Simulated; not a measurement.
# BeSi: stress in a strained cell

Aim: deform BeSi (z strained by -1 % at fixed volume) and compute stress, forces and field gradients with LAPW, PAW and all-electron datasets made for the crystal.

Method: DFT PBE, scalar-relativistic.

**1. The system as given**

The structure is tetragonal, space group P4/mmm (No. 123). Conventional cell: a = 2.556 Å, b = 2.556 Å, c = 3.420 Å, α = 90.00°, β = 90.00°, γ = 90.00°. Be (site symmetry 4/mmm) has 8 Si at 2.49 Å and 4 Be at 2.56 Å as nearest neighbours. Si (site symmetry 4/mmm) is surrounded by 8 Be at 2.49 Å and 4 Si at 2.56 Å.

As a file:

```cif
data_structure
_symmetry_space_group_name_H-M 'P 1'
_symmetry_Int_Tables_number 1
_cell_length_a 2.5557
_cell_length_b 2.5557
_cell_length_c 3.4197
_cell_angle_alpha 90.000
_cell_angle_beta 90.000
_cell_angle_gamma 90.000
_cell_volume 22.34
loop_
_atom_site_label
_atom_site_type_symbol
_atom_site_fract_x
_atom_site_fract_y
_atom_site_fract_z
_atom_site_occupancy
Be1 Be 0.00000 0.00000 0.00000 1
Si1 Si 0.50000 0.50000 0.50000 1
```

Atoms are numbered in the order of the input: Be1, Si2.

**2. After the deformation**

Space group P4/mmm before, P4/mmm after.

**3. Full-potential LAPW**

Contents of input.yaml:

```yaml
crystal:
  lattice:
    - [2.5685518865, 0.0, 0.0]
    - [0.0, 2.5685518865, 0.0]
    - [0.0, 0.0, 3.3854858241]
  atoms:
    - { symbol: Be, position: [0.0, 0.0, 0.0] }
    - { symbol: Si, position: [0.5, 0.5, 0.5] }
kpoints:
  mp_grid: { grid: [14, 14, 11] }
scf:
  occupations: { method: fermi_dirac, width: 0.05 }
hamiltonian:
  xc: pbe
  pseudopotentials: { kind: all_electron, lapw: { basis_error: 0.001 } }
output:
  forces: true
  stress: true
  eigenvalues: true
```

Launch:

```sh
$ dft run input.yaml --threads 1 --pin off --max-ram 2048MiB --backend cpu --events-out ev --progress --plain --runs-dir out
```

The log of the run (excerpt; [...] marks lines left out):

```text
LAPW: plane waves up to 6.610 Å⁻¹, error target 1.0e-3 eV per atom; small_component_spin mean_spin; Be in spheres of 1.198 Å, 4 of its electrons in bands, Dirac shells []; Si in spheres of 1.284 Å, 12 of its electrons in bands, Dirac shells []
[...]
Pseudopotentials: kind: all_electron
Pseudopotential: Be, LAPW, valence charge 4, Koelling and Harmon's equation, gaussian nucleus
Pseudopotential: Si, LAPW, valence charge 12, Koelling and Harmon's equation, gaussian nucleus
Functional definition: PBE
[...]
Crystal: 2 atoms, lattice volume = 22.336 Å³
Basis set: ecut = 166.47321086452672 eV, 107 PW (Γ), exchange–correlation at level 2
Bands: 12, of which v1, the nominal top of the filled ones, is band 8 counted from 1 (7 counted from 0)
Symmetry: 16 space group operations
Space group: P4/mmm (ITA 123), of the structure as read, at distance tolerance 2.8e-5 Å
k-points: 216 of 2156
[...]
SCF iter   1: F=—  HF=-8293.445193 eV  |F-HF|=—  |Δ(HF+E_count)|=         —  Δρ=1.50e-2  dr2=4.59e-2  ethr=2.87e-4  ⟨swp⟩=3.1  Hψ=20624  notcnv=0
[...]
SCF iter   6: F=-8293.399461 eV  HF=-8293.399461 eV  |F-HF|=1.75e-9  |Δ(HF+E_count)|=   8.52e-8  Δρ=3.69e-6  dr2=1.86e-9  ethr=1.20e-9  ⟨swp⟩=2.9  Hψ=7657  notcnv=0
[...]
SCF converged after 6 iterations
Free energy (F): -8293.399461 eV
[...]
E sigma→0 (E₀):  -8293.397096 eV
Entropy (-TS):   -0.004731 eV (-2.366 meV/atom)
Fermi energy:    11.324111 eV
[...]
--- Forces (eV/Å), atoms counted from 1 ---
  atom   1  Be     0.00000000     0.00000000     0.00000000
  atom   2  Si    -0.00000000     0.00000000     0.00000000
[...]
--- Stress (GPa, compression-positive) ---
       -0.873841       0.000000       0.000000
        0.000000      -0.873841       0.000000
        0.000000       0.000000       2.514946
  P = ⅓ Tr σ = 0.2558 GPa (2.558 kbar)
--- Band table (eV; the first three rows and the last of 216) ---
  k-point 0: bands = ["-123.3847", "-89.6268", "-79.4326", "-79.4326", "-79.4184", "-2.5866", "7.9243", "11.6684", "16.1805", "16.1805", "17.6997", "22.7537"]
[...]
```

Run time: 23 s. Hardware: 1 thread of AMD EPYC (Zen 3), shared host; peak memory 0.33 GiB.

This run gives: pressure 0.26 GPa; no gap.

**4. Frozen-core PAW**

Edit input.yaml of step 3 so:

```diff
@@ -14,3 +14,3 @@
   xc: pbe
-  pseudopotentials: { kind: all_electron, lapw: { basis_error: 0.001 } }
+  pseudopotentials: { kind: paw }
 output:
@@ -19 +19,6 @@
   eigenvalues: true
+  efg: { contact_densities: true }
+  write_density: true
+  write_potential: true
+  elf: true
+  volumetric_format: npy
```

Launch:

```sh
$ dft run input.yaml --threads 1 --pin off --max-ram 2048MiB --backend cpu --events-out ev --progress --plain --runs-dir out
```

The log of the run:

```text
Engine: dft
Pseudopotentials: kind: paw
Pseudopotential: Be, paw, valence charge 2, recommended cutoff 420 eV (normal)
Pseudopotential: Si, paw, valence charge 4, recommended cutoff 420 eV (normal)
[... 1 set-up line as earlier in the session ...]
  parameter kappa = 0.804
  parameter beta = 0.06672455060314922
  exchange = pbe_x(kappa = kappa, mu = beta*pi^2/3)
  correlation = pbe_c(beta = beta)
Crystal: 2 atoms, lattice volume = 22.336 Å³
Basis set: ecut = 420 eV, 447 PW (Γ), exchange–correlation on 36×36×48 points (8 copies of the dense FFT grid, shifted against one another)
Bands: 7, of which v1, the nominal top of the filled ones, is band 3 counted from 1 (2 counted from 0)
[... 2 set-up lines as earlier in the session ...]
k-points: 216 of 2156
Non-local potential: Be, projectors of the file, l = 0: 2, l = 1: 2, l = 2: 1
Non-local potential: Si, projectors of the file, l = 0: 2, l = 1: 2, l = 2: 2
PAW form: soft (Blöchl's): semilocal exchange-correlation on the pseudo side does not see the compensation charge
PAW one-centre angular grid: Be, 110 points (default); XC on 64 Gauss nodes
PAW one-centre angular grid: Si, 110 points (default); XC on 64 Gauss nodes
Initial density: superposition of atomic densities (neutral atoms: chi_scale 0, normalization atom), corrected by the library's trained network
Initial wavefunctions: pseudopotential atomic-orbital guess
Functional: x = pbe(κ = 0.804, μ = 0.2195149727645171), c = pbe(β = 0.06672455060314922)
SCF iter   1: F=—  HF=-727.796540 eV  |F-HF|=—  |Δ(HF+E_count)|=         —  Δρ=4.85e-3  dr2=9.77e-3  ethr=1.77e-3  ⟨swp⟩=5.2  Hψ=13033  notcnv=0
preconditioner: auto → none  [metal: Δε(μ)=0.054 eV  Ē_g=11.133 eV  σ=0.050 eV  W_gap=0.26  n_scr=2 (ndim 8)  ℏωp=19.2 eV  f_vac=0.000  D(μ)=0.57/eV (n_scr^D=2)  sad-step TF]
SCF iter   2: F=—  HF=-727.794122 eV  |F-HF|=—  |Δ(HF+E_count)|=   2.42e-3  Δρ=2.70e-3  dr2=3.00e-3  ethr=1.63e-4  ⟨swp⟩=1.0  Hψ=3240  notcnv=0
SCF iter   3: F=—  HF=-727.793156 eV  |F-HF|=—  |Δ(HF+E_count)|=   9.67e-4  Δρ=1.55e-4  dr2=4.94e-6  ethr=5.00e-5  ⟨swp⟩=2.4  Hψ=2106  notcnv=0
SCF iter   4: F=—  HF=-727.793122 eV  |F-HF|=—  |Δ(HF+E_count)|=   3.35e-5  Δρ=4.55e-5  dr2=7.90e-7  ethr=8.23e-8  ⟨swp⟩=2.0  Hψ=2145  notcnv=0  defer=1
iter 5 did not close the SCF: its close was put off for the readings that it lacked (scf_convergence_deferred on its scf_iter line)
SCF iter   5: F=-727.793122 eV  HF=-727.793122 eV  |F-HF|=1.95e-8  |Δ(HF+E_count)|=   2.89e-7  Δρ=7.62e-6  dr2=2.57e-8  ethr=1.32e-8  ⟨swp⟩=2.0  Hψ=2065  notcnv=0  defer=1
SCF iter   6: F=-727.793122 eV  HF=-727.793122 eV  |F-HF|=3.30e-12  |Δ(HF+E_count)|=   8.97e-9  Δρ=6.75e-7  dr2=5.84e-11  ethr=4.28e-10  ⟨swp⟩=5.2  Hψ=6830  notcnv=0
the search or the solves at the SCF's close seem to have found levels that the self-consistency loop had missed (the run counts 1). By its estimate they hold under 1e-12 electrons; where the run keeps them, the occupations were computed again with them
SCF 1 converged in 6 iterations: F = -727.793122 eV  dr2 = 5.84e-11
SCF converged after 6 iterations
Free energy (F): -727.793122 eV
Harris-Foulkes:  -727.793122 eV  (|F-HF|=3.30e-12)
Internal energy: -727.788384 eV  (E = F + TS)
E sigma→0 (E₀):  -727.790753 eV
Entropy (-TS):   -0.004737 eV (-2.369 meV/atom)
Fermi energy:    10.040651 eV
--- Per-component energies (eV) ---
  E_band       = 26.270218
  E_kinetic    = 62.124910
  E_local      = 3.748496  (includes V_loc(G=0)·N_el)
  E_nonlocal   = 29.641320
  E_hartree    = 1.535237
  E_xc         = -75.809619
  E_vxc        = -68.751375  (∫ρ·V_xc dr)
  E_paw        = -571.950567  (= ΣΔE_a)
  E_vpaw       = -3.563605  (= ΣTr[D̂ρ^β])
  E_aug_tail   = 0.000006  (compensation charges beyond the density's cutoff)
  E_ewald      = -177.078168
  E_smearing   = -0.004737  (= −TS)
  E_closure    = -0.000000  (closes the sum)
  Σ components = -727.793122   (vs F -727.793122, Δ=0.00e0)
--- Forces (eV/Å), atoms counted from 1 ---
  atom   1  Be    -0.00000000     0.00000000     0.00000000
  atom   2  Si     0.00000000    -0.00000000     0.00000000
  max |Σ_I F_I| component: 6.04e-31 eV/Å
--- Stress (GPa, compression-positive) ---
       -0.894482       0.000000       0.000000
        0.000000      -0.894482       0.000000
        0.000000       0.000000       2.507810
  P = ⅓ Tr σ = 0.2396 GPa (2.396 kbar)
--- PAW observables at the nuclei: V_zz in 10²¹ V/m², potentials from the cell's mean, atoms counted from 1 ---
  atom   1  Be V_zz =    -0.051700   η = 0.0000   by run symmetry: allowed
            electrostatic potential = -244.331495 V   contact ρ = 238.782970 e/Å³
  atom   2  Si V_zz =    -1.156870   η = 0.0000   by run symmetry: allowed
            electrostatic potential = -1361.122532 V   contact ρ = 12813.680741 e/Å³
--- Band table (eV; the first three rows and the last of 216) ---
  k-point 0: bands = ["-3.8690", "6.6422", "10.3845", "14.8961", "14.8961", "16.4121", "21.4689"]
  k-point 1: bands = ["-3.7859", "5.8237", "11.3939", "14.9908", "14.9908", "16.4873", "21.4673"]
  k-point 2: bands = ["-3.5419", "4.3787", "13.4118", "15.2741", "15.2741", "16.7034", "21.4631"]
  k-point 215: bands = ["7.4884", "7.4884", "9.1061", "9.2969", "9.3211", "9.3211", "10.4980"]
```

Run time: 11 s. Hardware: 1 thread of AMD EPYC (Zen 3), shared host; peak memory 0.38 GiB.

In short: pressure 0.24 GPa; no gap; Vzz Be1 -0.05 (η = 0.00), Si2 -1.16 (η = 0.00) (10²¹ V/m²).

Density in a lattice plane of the grid's cell (edges 2.57 and 3.39 Å, at 0.000 of the third edge), which holds Be.

Values in e/Å³, 12 rows by 10 columns:
```
0.12 0.16 0.21 0.22 0.21 0.21 0.21 0.22 0.21 0.16
0.21 0.22 0.24 0.24 0.23 0.23 0.23 0.24 0.24 0.22
0.22 0.23 0.24 0.25 0.26 0.27 0.26 0.25 0.24 0.23
0.20 0.21 0.23 0.27 0.30 0.31 0.30 0.27 0.23 0.21
0.17 0.19 0.23 0.28 0.32 0.34 0.32 0.28 0.23 0.19
0.16 0.18 0.22 0.28 0.33 0.35 0.33 0.28 0.22 0.18
0.17 0.19 0.23 0.28 0.32 0.34 0.32 0.28 0.23 0.19
0.20 0.21 0.23 0.27 0.30 0.31 0.30 0.27 0.23 0.21
0.22 0.23 0.24 0.25 0.26 0.27 0.26 0.25 0.24 0.23
0.21 0.22 0.24 0.24 0.23 0.23 0.23 0.24 0.24 0.22
0.12 0.16 0.21 0.22 0.21 0.21 0.21 0.22 0.21 0.16
0.05 0.10 0.19 0.21 0.20 0.20 0.20 0.21 0.19 0.10
```
Columns run along the first of these edges and rows up along the second, over one cell in 10 and 12 even steps from the bottom left corner. Atoms in the plane (fractional): Be at (0.00, 0.00).

ELF in the same plane.

Ten even steps from ' ' (0.00) to '@' (0.63):
```
      ..--++**##########**++--..    
    ..::==**##############**==::..  
..::--==**##%%%%%%%%%%%%%%##**==--::
====++**##%%%%%%%%%%%%%%%%%%##**++==
++****##%%%%%%@@@@@@@@@@%%%%%%##****
++++****##%%%%@@@@@@@@@@%%%%##****++
====++****##%%@@@@@@@@@@%%##****++==
----==++**##%%@@@@@@@@@@%%##**++==--
------==++##%%@@@@@@@@@@%%##++==----
::----==++##%%@@@@@@@@@@%%##++==----
------==++##%%@@@@@@@@@@%%##++==----
----==++**##%%@@@@@@@@@@%%##**++==--
====++****##%%@@@@@@@@@@%%##****++==
++++****##%%%%@@@@@@@@@@%%%%##****++
++****##%%%%%%@@@@@@@@@@%%%%%%##****
====++**##%%%%%%%%%%%%%%%%%%##**++==
..::--==**##%%%%%%%%%%%%%%##**==--::
    ..::==**##############**==::..  
      ..--++**##########**++--..    
        ::==**##########**==::      
```
Columns run along the first of these edges and rows up along the second, over one cell in 18 and 20 even steps from the bottom left corner. Atoms in the plane (fractional): Be at (0.00, 0.00).

Both are smooth fields of the valence electrons: close to the nuclei they are not physical.

Maxima of ELF outside the ion cores: 0.71 beside Si, off the lines to its neighbours, 1.0 Å from Si; 0.71 on the Si–Be line, 1.0 Å from Si.

**5. All-electron PAW on datasets made for the crystal**

Edit input.yaml of step 4 so:

```diff
@@ -14,3 +14,3 @@
   xc: pbe
-  pseudopotentials: { kind: paw }
+  pseudopotentials: { kind: all_electron, datasets: crystal }
 output:
@@ -20,5 +20 @@
   efg: { contact_densities: true }
-  write_density: true
-  write_potential: true
-  elf: true
-  volumetric_format: npy
```

Launch:

```sh
$ dft run input.yaml --threads 1 --pin off --max-ram 2048MiB --backend cpu --events-out ev --progress --plain --runs-dir out
```

The log of the run (excerpt; [...] marks lines left out):

```text
[...]
band count auto-derived: 9 (N_el = 6.0; filled up to band 3; 7 by the electrons, moments and atoms)
[...]
[... 1 set-up line as earlier in the session ...]
Pseudopotential: Be, paw, valence charge 2, recommended cutoff 200 eV (normal), Koelling and Harmon's equation, gaussian nucleus
Pseudopotential: Si, paw, valence charge 4, recommended cutoff 200 eV (normal), Koelling and Harmon's equation, gaussian nucleus
[... 1 set-up line as earlier in the session ...]
[...]
Crystal: 2 atoms, lattice volume = 22.336 Å³
Basis set: ecut = 200 eV, 135 PW (Γ), exchange–correlation on 24×24×32 points (8 copies of the dense FFT grid, shifted against one another)
Bands: 9, of which v1, the nominal top of the filled ones, is band 3 counted from 1 (2 counted from 0)
[... 2 set-up lines as earlier in the session ...]
k-points: 216 of 2156
[...]
--- Forces (eV/Å), atoms counted from 1 ---
  atom   1  Be    -0.00000000     0.00000000     0.00000000
  atom   2  Si     0.00000000    -0.00000000     0.00000000
[...]
--- Stress (GPa, compression-positive) ---
       -0.877626       0.000000       0.000000
        0.000000      -0.877626       0.000000
        0.000000       0.000000       2.510933
  P = ⅓ Tr σ = 0.2519 GPa (2.519 kbar)
--- PAW observables at the nuclei: V_zz in 10²¹ V/m², potentials from the cell's mean, atoms counted from 1 ---
  atom   1  Be V_zz =    -0.055209   η = 0.0000   by run symmetry: allowed
            electrostatic potential = -244.423352 V   contact ρ = 238.816876 e/Å³
  atom   2  Si V_zz =    -1.182021   η = 0.0000   by run symmetry: allowed
            electrostatic potential = -1361.018602 V   contact ρ = 12822.664515 e/Å³
--- Band table (eV; the first three rows and the last of 216) ---
  k-point 0: bands = ["-2.5866", "7.9242", "11.6685", "16.1805", "16.1805", "17.6995", "22.7536", "25.9588"]
[...]
```

It took 20 s on 1 thread of AMD EPYC (Zen 3), shared host; peak memory 0.39 GiB.

In short: pressure 0.25 GPa; no gap; Vzz Be1 -0.06 (η = 0.00), Si2 -1.18 (η = 0.00) (10²¹ V/m²).

**6. Stress and forces compared**

Stress (GPa, compression positive):

```csv
method,xx,yy,zz,yz,xz,xy
LAPW,-0.87,-0.87,2.51,0.00,0.00,0.00
PAW,-0.89,-0.89,2.51,0.00,0.00,0.00
crystal datasets,-0.88,-0.88,2.51,0.00,0.00,0.00
```

| method | pressure (GPa) | Vzz Be1 (10²¹ V/m²) | Vzz Si2 (10²¹ V/m²) | SCF cycles, all passes | time |
| --- | --- | --- | --- | --- | --- |
| LAPW | 0.26 | – | – | 6 | 23 s |
| PAW | 0.24 | -0.05 | -1.16 | 6 | 11 s |
| crystal datasets | 0.25 | -0.06 | -1.18 | 7 | 20 s |

**7. What came out**

| quantity | value |
| --- | --- |
| pressure | LAPW 0.26, PAW 0.24, crystal datasets 0.25 GPa |
| largest shear or deviatoric stress (LAPW) | 2.26 GPa |

In words: The largest part of the stress beyond the pressure is 2.26 GPa in size, in the zz component; the atoms are carried along and not relaxed. No run of the undeformed cell stands beside it, so the pressure holds what the given cell had before the change. PAW: stress within 0.02 GPa of LAPW. Crystal datasets: stress within 0.01 GPa of LAPW.
